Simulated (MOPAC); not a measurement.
# PM6 run of GeH3Cl (chlorogermane)

Aim: a geometry optimisation of GeH3Cl (chlorogermane). 

The results are computed with MOPAC 23.2.5.

8 further runs of the same task are left out: 8 set aside as unsound or not needed.

## (1) The system as given

GeH3Cl: 5 atoms, total charge 0, spin state singlet. As SMILES, `[Cl][GeH3]`. All atoms were displaced at random from a relaxed shape. The run starts from this shape.

Bond lengths: Cl1–Ge2 2.118 Å, Ge2–H3 1.524 Å, Ge2–H4 1.527 Å, Ge2–H5 1.554 Å. Angles: Cl1–Ge2–H3 107.6°, Cl1–Ge2–H4 108.3°, Cl1–Ge2–H5 107.4°, H3–Ge2–H4 111.7°, H3–Ge2–H5 111.0°, H4–Ge2–H5 110.7°.

## (2) A geometry optimisation at PM6

input.mop reads:

```
GNORM=0.05 SINGLET MULLIK DISP CYCLES=300 GRADIENTS PM6 AUX(PRECISION=6) THREADS=1
job ClGeH3

Cl -1.851706 1 -0.019148 1 0.641027 1
Ge 0.146305 1 -0.025651 1 -0.061105 1
H 0.156305 1 0.651685 1 -1.426452 1
H 0.619989 1 -1.474630 1 -0.146581 1
H 1.000241 1 0.772708 1 0.962075 1
```

On the command line:

```
$ mopac input.mop
```

input.out:

```text
MOPAC v23.2.5
PM6 CALCULATION RESULTS

 *  PM6        - The PM6 Hamiltonian to be used
 *  SINGLET    - SPIN STATE DEFINED AS A SINGLET
 *  THREADS=1  - MULTI-THREADING NOT USED
 *  CYCLES=    - DO A MAXIMUM OF 300 STEPS
 *  GNORM      - EXIT WHEN GRADIENT NORM DROPS BELOW 0.050
 *  AUX        - OUTPUT AUXILIARY INFORMATION
 *  GRADIENTS  - ALL GRADIENTS TO BE PRINTED
 *  DISP       - PRINT DISPERSION AND HYDROGEN BOND ENERGIES
 *  MULLIK     - THE MULLIKEN ANALYSIS TO BE PERFORMED
GNORM=0.05 SINGLET MULLIK DISP CYCLES=300 GRADIENTS PM6 AUX(PRECISION=6) THREADS=1
 job ClGeH3

   ATOM   CHEMICAL          X               Y               Z
  NUMBER   SYMBOL      (ANGSTROMS)     (ANGSTROMS)     (ANGSTROMS)

     1      Cl         -1.85170600  *  -0.01914800  *   0.64102700  *
     2      Ge          0.14630500  *  -0.02565100  *  -0.06110500  *
     3       H          0.15630500  *   0.65168500  *  -1.42645200  *
     4       H          0.61998900  *  -1.47463000  *  -0.14658100  *
     5       H          1.00024100  *   0.77270800  *   0.96207500  *

          CARTESIAN COORDINATES

    NO.       ATOM           X           Y           Z

     1        Cl         -1.8517     -0.0191      0.6410
     2        Ge          0.1463     -0.0257     -0.0611
     3         H          0.1563      0.6517     -1.4265
     4         H          0.6200     -1.4746     -0.1466
     5         H          1.0002      0.7727      0.9621

           Empirical Formula: H3 Cl Ge  =     5 atoms

      MOLECULAR POINT GROUP   :   Cs

 SINGLET STATE CALCULATION

      RHF CALCULATION, NO. OF DOUBLY OCCUPIED LEVELS = 7

          Geometry optimization using EF

          DIAGONAL MATRIX USED AS START HESSIAN

 CYCLE:     1 TIME:   0.008 TIME LEFT:  2.00D  GRAD.:    40.204 HEAT: -15.19949
 CYCLE:     2 TIME:   0.000 TIME LEFT:  2.00D  GRAD.:    13.596 HEAT: -16.03698
 CYCLE:     3 TIME:   0.000 TIME LEFT:  2.00D  GRAD.:     9.985 HEAT: -16.22404
 CYCLE:     4 TIME:   0.000 TIME LEFT:  2.00D  GRAD.:     9.756 HEAT: -16.28396
 CYCLE:     5 TIME:   0.000 TIME LEFT:  2.00D  GRAD.:     8.830 HEAT: -16.41211
 CYCLE:     6 TIME:   0.008 TIME LEFT:  2.00D  GRAD.:     5.541 HEAT: -16.51989
 CYCLE:     7 TIME:   0.000 TIME LEFT:  2.00D  GRAD.:     1.816 HEAT: -16.54233
 CYCLE:     8 TIME:   0.000 TIME LEFT:  2.00D  GRAD.:     0.975 HEAT: -16.54701
 CYCLE:     9 TIME:   0.000 TIME LEFT:  2.00D  GRAD.:     0.652 HEAT: -16.54969
 CYCLE:    10 TIME:   0.000 TIME LEFT:  2.00D  GRAD.:     0.375 HEAT: -16.55104
 CYCLE:    11 TIME:   0.008 TIME LEFT:  2.00D  GRAD.:     0.245 HEAT: -16.55128
 CYCLE:    12 TIME:   0.000 TIME LEFT:  2.00D  GRAD.:     0.222 HEAT: -16.55138
 CYCLE:    13 TIME:   0.000 TIME LEFT:  2.00D  GRAD.:     0.224 HEAT: -16.55151
 CYCLE:    14 TIME:   0.000 TIME LEFT:  2.00D  GRAD.:     0.212 HEAT: -16.55165
 CYCLE:    15 TIME:   0.000 TIME LEFT:  2.00D  GRAD.:     0.147 HEAT: -16.55174
 CYCLE:    16 TIME:   0.000 TIME LEFT:  2.00D  GRAD.:     0.114 HEAT: -16.55177
 CYCLE:    17 TIME:   0.008 TIME LEFT:  2.00D  GRAD.:     0.080 HEAT: -16.55180
 CYCLE:    18 TIME:   0.000 TIME LEFT:  2.00D  GRAD.:     0.046 HEAT: -16.55181

     GRADIENT =  0.04614 IS LESS THAN CUTOFF =  0.05000

 -------------------------------------------------------------------------------
 GNORM=0.05 SINGLET MULLIK DISP CYCLES=300 GRADIENTS PM6 AUX(PRECISION=6) THREADS=1
 job ClGeH3

     GEOMETRY OPTIMISED USING EIGENVECTOR FOLLOWING (EF).
     SCF FIELD WAS ACHIEVED

                              PM6 CALCULATION

          FINAL HEAT OF FORMATION =        -16.55181 KCAL/MOL =     -69.25278 KJ/MOL

          TOTAL ENERGY            =      -8669.77175 KCAL/MOL = ELECTRONIC ENERGY + CORE-CORE REPULSION
          ENERGY OF ATOMS         =       8653.21994 KCAL/MOL
                              SUM =        -16.55181 KCAL/MOL
          DISPERSION ENERGY       =          0.00000 KCAL/MOL
                              SUM =        -16.55181 KCAL/MOL = FINAL HEAT OF FORMATION

          TOTAL ENERGY            =       -375.95689 EV
          ELECTRONIC ENERGY       =       -731.27606 EV
          CORE-CORE REPULSION     =        355.31917 EV
          COSMO AREA              =         98.89 SQUARE ANGSTROMS
          COSMO VOLUME            =         85.77 CUBIC ANGSTROMS

          GRADIENT NORM           =          0.04614          =       0.02064 PER ATOM
          IONIZATION POTENTIAL    =         10.736632 EV
          HOMO LUMO ENERGIES (EV) =        -10.737 -0.949
          NO. OF FILLED LEVELS    =          7
          MOLECULAR WEIGHT        =        111.0667         POINT GROUP:  C3v

          MOLECULAR DIMENSIONS (Angstroms)

            Atom       Atom       Distance
            H     3   Cl     1     2.94690
            H     4    H     5     2.55272
            H     4   Cl     1     1.91429

          SCF CALCULATIONS        =         19

          WALL-CLOCK TIME         =      0.039 SECONDS
          COMPUTATION TIME        =      0.037 SECONDS

       FINAL  POINT  AND  DERIVATIVES

   PARAMETER     ATOM    TYPE            VALUE        GRADIENT
      1          1 Cl    CARTESIAN X    -1.879091     -0.021560  KCAL/ANGSTROM
      2          1 Cl    CARTESIAN Y    -0.021097      0.001463  KCAL/ANGSTROM
      3          1 Cl    CARTESIAN Z     0.650724      0.006314  KCAL/ANGSTROM
      4          2 Ge    CARTESIAN X     0.187552     -0.018460  KCAL/ANGSTROM
      5          2 Ge    CARTESIAN Y    -0.022273     -0.001010  KCAL/ANGSTROM
      6          2 Ge    CARTESIAN Z    -0.072121     -0.018214  KCAL/ANGSTROM
      7          3  H    CARTESIAN X     0.098111      0.012468  KCAL/ANGSTROM
      8          3  H    CARTESIAN Y     0.655649      0.007631  KCAL/ANGSTROM
      9          3  H    CARTESIAN Z    -1.426997      0.008442  KCAL/ANGSTROM
     10          4  H    CARTESIAN X     0.551067      0.020042  KCAL/ANGSTROM
     11          4  H    CARTESIAN Y    -1.494735     -0.011714  KCAL/ANGSTROM
     12          4  H    CARTESIAN Z    -0.128166     -0.003236  KCAL/ANGSTROM
     13          5  H    CARTESIAN X     0.939730      0.007510  KCAL/ANGSTROM
     14          5  H    CARTESIAN Y     0.771739      0.003629  KCAL/ANGSTROM
     15          5  H    CARTESIAN Z     0.980182      0.006694  KCAL/ANGSTROM

   ATOM   CHEMICAL          X               Y               Z
  NUMBER   SYMBOL      (ANGSTROMS)     (ANGSTROMS)     (ANGSTROMS)

     1      Cl         -1.87909075  *  -0.02109689  *   0.65072433  *
     2      Ge          0.18755182  *  -0.02227285  *  -0.07212143  *
     3       H          0.09811108  *   0.65564884  *  -1.42699660  *
     4       H          0.55106734  *  -1.49473510  *  -0.12816561  *
     5       H          0.93972971  *   0.77173909  *   0.98018185  *

                             CARTESIAN COORDINATES

   1   Cl       -1.879090748    -0.021096892     0.650724329
   2   Ge        0.187551823    -0.022272846    -0.072121431
   3    H        0.098111077     0.655648842    -1.426996595
   4    H        0.551067339    -1.494735097    -0.128165609
   5    H        0.939729712     0.771739090     0.980181853

           Empirical Formula: H3 Cl Ge  =     5 atoms

      MOLECULAR POINT GROUP   :   C3v

                  EIGENVALUES
 -26.01971 -19.68761 -13.12546 -13.12521 -12.97508 -10.73674 -10.73663  -0.94852
   2.19448   2.19468   2.65984  90.56444  90.65729  90.65729  91.20550  91.20550

              NET ATOMIC CHARGES AND DIPOLE CONTRIBUTIONS

  ATOM NO.   TYPE          CHARGE      No. of ELECS.   s-Pop       p-Pop       d-Pop
    1         Cl          -0.282513        7.2825     1.99669     5.28281     0.00301
    2         Ge           0.014391        3.9856     1.21470     2.77090
    3          H           0.089371        0.9106     0.91063
    4          H           0.089375        0.9106     0.91063
    5          H           0.089376        0.9106     0.91062
 DIPOLE           X         Y         Z       TOTAL
 POINT-CHG.     3.245    -0.002    -1.135     3.438
 HYBRID        -0.486     0.000     0.170     0.515
 SUM            2.759    -0.002    -0.965     2.923

          ATOMIC ORBITAL ELECTRON POPULATIONS

     Atom    s        px        py        pz      x^2-y^2     xz        z^2       yz        xy
    1 Cl   1.99669   1.37797   1.98986   1.91498   0.00131   0.00088   0.00038   0.00005   0.00039
    2 Ge   1.21470   0.74339   1.03136   0.99615
    3  H   0.91063
    4  H   0.91063
    5  H   0.91062

           MULLIKEN POPULATION ANALYSIS

        MULLIKEN POPULATIONS AND CHARGES

      NO.  ATOM   POPULATION      CHARGE
        1   Cl     7.216008     -0.216008
        2   Ge     4.145684     -0.145684
        3    H     0.879437      0.120563
        4    H     0.879435      0.120565
        5    H     0.879436      0.120564

 *                    *
 * JOB ENDED NORMALLY *
 *                    *

 TOTAL JOB TIME:             0.04 SECONDS

 == MOPAC DONE ==
```

Run time: 0.06 s. Hardware: 1 thread of Arm Neoverse N1, shared host.

Step by step:

| step | energy from the first frame kept (eV) | largest force (eV/Å) |
| --- | --- | --- |
| 0 | 0.0000 | 1.4439 |
| 1 | -0.0363 | 0.4313 |
| 2 | -0.0444 | 0.2481 |
| 3 | -0.0470 | 0.2484 |
| 4 | -0.0526 | 0.2185 |
| 5 | -0.0573 | 0.1809 |
| 6 | -0.0582 | 0.0446 |
| 7 | -0.0584 | 0.0268 |
| 8 | -0.0585 | 0.0193 |
| 9 | -0.0586 | 0.0092 |
| 10 | -0.0586 | 0.0062 |
| 11 | -0.0586 | 0.0062 |
| 12 | -0.0586 | 0.0065 |
| 13 | -0.0586 | 0.0058 |
| 14 | -0.0586 | 0.0045 |
| 15 | -0.0586 | 0.0035 |
| 16 | -0.0586 | 0.0020 |
| 17 | -0.0586 | 0.0011 |

After the run. Bond lengths: Cl1–Ge2 2.189 Å, Ge2–H3 1.518 Å, Ge2–H4 1.518 Å, Ge2–H5 1.518 Å. Angles: Cl1–Ge2–H3 103.8°, Cl1–Ge2–H4 103.8°, Cl1–Ge2–H5 103.8°, H3–Ge2–H4 114.5°, H3–Ge2–H5 114.5°, H4–Ge2–H5 114.5°.

## (3) What came out

Level: PM6.

| quantity | value |
| --- | --- |
| total energy at the end | -13.81616 Eh |
| dipole moment | 2.92 D |
| HOMO energy | -10.74 eV |
| LUMO energy | -0.95 eV |
| HOMO–LUMO gap | 9.79 eV |
| heat of formation | -16.6 kcal/mol |

In words: At the final geometry: Bond lengths: Cl1–Ge2 2.189 Å, Ge2–H3 1.518 Å, Ge2–H4 1.518 Å, Ge2–H5 1.518 Å. Angles: Cl1–Ge2–H3 103.8°, Cl1–Ge2–H4 103.8°, Cl1–Ge2–H5 103.8°, H3–Ge2–H4 114.5°, H3–Ge2–H5 114.5°, H4–Ge2–H5 114.5°. The optimisation took 17 steps and changed the energy by -0.059 eV.
